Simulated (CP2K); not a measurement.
# CH3BBr (SMILES C[B]Br) at MNDO

What is the energy change on altering one bond length of CH3BBr at MNDO? 

Program for the calculation: CP2K 2026.2.

2 further runs of the same task are left out: 2 set aside as unsound or not needed.

**1. The molecule**

CH3BBr has 6 atoms, charge 0, and is taken as a doublet. As SMILES, `C[B]Br`. The shape is that of a PBE0-D4/def2-TZVP optimisation.

Bond lengths: C1–B2 1.542 Å, B2–Br3 1.890 Å, C1–H4 1.099 Å, C1–H5 1.094 Å, C1–H6 1.092 Å. Angles: C1–B2–Br3 126.3°, B2–C1–H4 106.3°, B2–C1–H5 113.4°, B2–C1–H6 112.9°, H4–C1–H5 107.2°, H4–C1–H6 106.6°, H5–C1–H6 109.9°.

**2. A single-point energy at MNDO**

Contents of molecule.inp:

```
&global
    project molecule
    run_type ENERGY
    print_level MEDIUM
&end

&force_eval
    method Quickstep
    &dft
        multiplicity 2
        unrestricted_kohn_sham T
        # Quickstep
        &qs
            method MNDO
            eps_default 1.0E-10
            &se
                &coulomb
                    cutoff [angstrom] 50
                    rc_range [angstrom] 0
                &end
                &exchange
                    cutoff [angstrom] 50
                    rc_range [angstrom] 0
                &end
            &end
        &end
        # no periodic images
        &poisson
            periodic NONE
            poisson_solver ANALYTIC
        &end
        &scf
            scf_guess ATOMIC
            eps_scf 1.0E-07
            max_scf 100
            added_mos 2
            &diagonalization
                algorithm STANDARD
            &end
            &mixing
                method DIRECT_P_MIXING
                alpha 0.4
            &end
        &end
        # extra output
        &print
            &moments
                periodic F
                reference COM
                max_moment 1
            &end
            &mo ON
                energies T
                occupation_numbers T
                ndigits 6
                &each
                    qs_scf 0
                &end
                add_last NUMERIC
            &end
            &hirshfeld OFF
            &end
        &end
    &end
    &subsys
        &cell
            abc 12.6 12.5 12.5
            periodic NONE
        &end
        &coord
            C      5.684400     6.758950     5.921550
            B      6.162400     5.365450     6.376750
            Br     7.621600     5.002350     7.521050
            H      4.978400     7.109350     6.688150
            H      6.489800     7.497650     5.862750
            H      5.134500     6.732050     4.978950
        &end
    &end
&end
```

Launch:

```sh
$ OMP_NUM_THREADS=1 cp2k.psmp -i molecule.inp > molecule.out 2>&1
```

Standard output (excerpt; [...] marks lines left out):

```text
CP2K| version string:                                       CP2K version 2026.2
[...]
 GLOBAL| Method name                                                        CP2K
[...]
 GLOBAL| Run type                                                         ENERGY
[...]
                             - Atoms:                                          6
[...]
                             - Spherical basis functions:                     15
[...]
 Number of electrons:                                                          9
[...]
     1 P_Mix/Diag. 0.40E+00    0.0     0.59140423       -17.9028994949 -1.79E+01
[...]
    20 DIIS/Diag.  0.85E-07    0.0     0.00000007       -21.5977614088 -1.95E-13
  *** SCF run converged in    20 steps ***
  Core-core repulsion energy [eV]:                            633.93642936334777
  Core Hamiltonian energy [eV]:                              -940.62184299072658
  Two-electron integral energy [eV]:                         -562.03912501691309
  Electronic energy [eV]:                                   -1221.64140549918307
  Total energy [eV]:                                         -587.70497613583530
  Atomic reference energy [eV]:                               588.44925008110283
  Heat of formation [kcal/mol]:                                17.16336627472980
[...]
 SE_DIPOLE| Moment [Debye]          1.26193745      -1.16506747       0.95952530
 SE_DIPOLE| Derivative [a.u.]       0.00000000       0.00000000       0.00000000
 ENERGY| Total FORCE_EVAL ( QS ) energy [hartree]            -21.597761408750770
[...]
```

Run time: 1.1 s. Hardware: 1 thread of AMD EPYC 7R43 (Zen 3), shared host; peak memory 0.18 GiB.

**3. The distorted shape**

Contents of qs.inp:

```
&GLOBAL
  PROJECT_NAME qs
  RUN_TYPE ENERGY
  PRINT_LEVEL MEDIUM
&END
&FORCE_EVAL
  METHOD QS
  &DFT
    CHARGE 0
    MULTIPLICITY 2
    UKS T
    &QS
      METHOD MNDO
      EPS_DEFAULT 1.0E-10
      &SE
        &COULOMB
          CUTOFF [angstrom] 50
          RC_RANGE [angstrom] 0
        &END
        &EXCHANGE
          CUTOFF [angstrom] 50
          RC_RANGE [angstrom] 0
        &END
      &END
    &END
    # no periodic images
    &POISSON
      PERIODIC NONE
      POISSON_SOLVER ANALYTIC
    &END
    &SCF
      SCF_GUESS ATOMIC
      EPS_SCF 1.0E-07
      MAX_SCF 100
      ADDED_MOS 2
      &DIAGONALIZATION
        ALGORITHM STANDARD
      &END
      &MIXING
        METHOD DIRECT_P_MIXING
        ALPHA 0.4
      &END
    &END
    # extra output
    &PRINT
      &MOMENTS
        PERIODIC F
        REFERENCE COM
        MAX_MOMENT 1
      &END
      &MO ON
        ENERGIES T
        OCCUPATION_NUMBERS T
        NDIGITS 6
        &EACH
          QS_SCF 0
        &END
        ADD_LAST NUMERIC
      &END
      &HIRSHFELD OFF
      &END
    &END
  &END
  &SUBSYS
    # box in angstrom
    &CELL
      ABC [angstrom] 12.5 12.5 12.4
      PERIODIC NONE
    &END
    &COORD
      C      5.707370     6.740792     5.928773
      B      6.185370     5.347292     6.383973
      Br     7.498630     5.020508     7.413827
      H      5.001370     7.091192     6.695373
      H      6.512770     7.479492     5.869973
      H      5.157470     6.713892     4.986173
    &END
  &END
&END
```

Launch:

```sh
$ OMP_NUM_THREADS=1 cp2k.psmp qs.inp > qs.out
```

Standard output (excerpt; [...] marks lines left out):

```text
CP2K| version string:                                       CP2K version 2026.2
[...]
 GLOBAL| Method name                                                        CP2K
[...]
 GLOBAL| Run type                                                         ENERGY
[...]
                             - Atoms:                                          6
[...]
                             - Spherical basis functions:                     15
[...]
 Number of electrons:                                                          9
[...]
     1 P_Mix/Diag. 0.40E+00    0.0     0.59107349       -17.8198307552 -1.78E+01
[...]
    26 DIIS/Diag.  0.73E-07    0.0     0.00000006       -21.5867669663 -1.78E-13
  *** SCF run converged in    26 steps ***
  Core-core repulsion energy [eV]:                            656.99887672984073
  Core Hamiltonian energy [eV]:                              -934.93737497373422
  Two-electron integral energy [eV]:                         -618.93460779591624
  Electronic energy [eV]:                                   -1244.40467887169234
  Total energy [eV]:                                         -587.40580214185161
  Atomic reference energy [eV]:                               588.44925008110283
  Heat of formation [kcal/mol]:                                24.06248301966608
[...]
 SE_DIPOLE| Moment [Debye]          0.36977578      -0.91559279       0.26724629
 SE_DIPOLE| Derivative [a.u.]       0.00000000       0.00000000       0.00000000
 ENERGY| Total FORCE_EVAL ( QS ) energy [hartree]            -21.586766966293865
[...]
```

Run time: 1.1 s. Hardware: 1 thread of AMD EPYC 7R43 (Zen 3), shared host; peak memory 0.18 GiB.

**4. What came out**

At MNDO:

| quantity | value |
| --- | --- |
| first shape: total energy | -21.59776 Eh |
| first shape: dipole moment | 1.97 D |
| first shape: HOMO energy (highest over α and β) | -9.49 eV |
| first shape: LUMO energy (lowest over α and β) | -0.91 eV |
| first shape: heat of formation | 17.2 kcal/mol |
| distorted shape: total energy | -21.58677 Eh |
| distorted shape: dipole moment | 1.02 D |
| distorted shape: HOMO energy (highest over α and β) | -9.18 eV |
| distorted shape: LUMO energy (lowest over α and β) | -0.39 eV |
| distorted shape: heat of formation | 24.1 kcal/mol |
| energy change with the B2–Br3 bond shortened from 1.890 to 1.701 Å | 0.299 eV |

With the B2–Br3 bond shortened from 1.890 to 1.701 Å the energy rises by 0.30 eV (28.9 kJ/mol). The first shape isn't relaxed at this level, so the change isn't measured from a minimum.
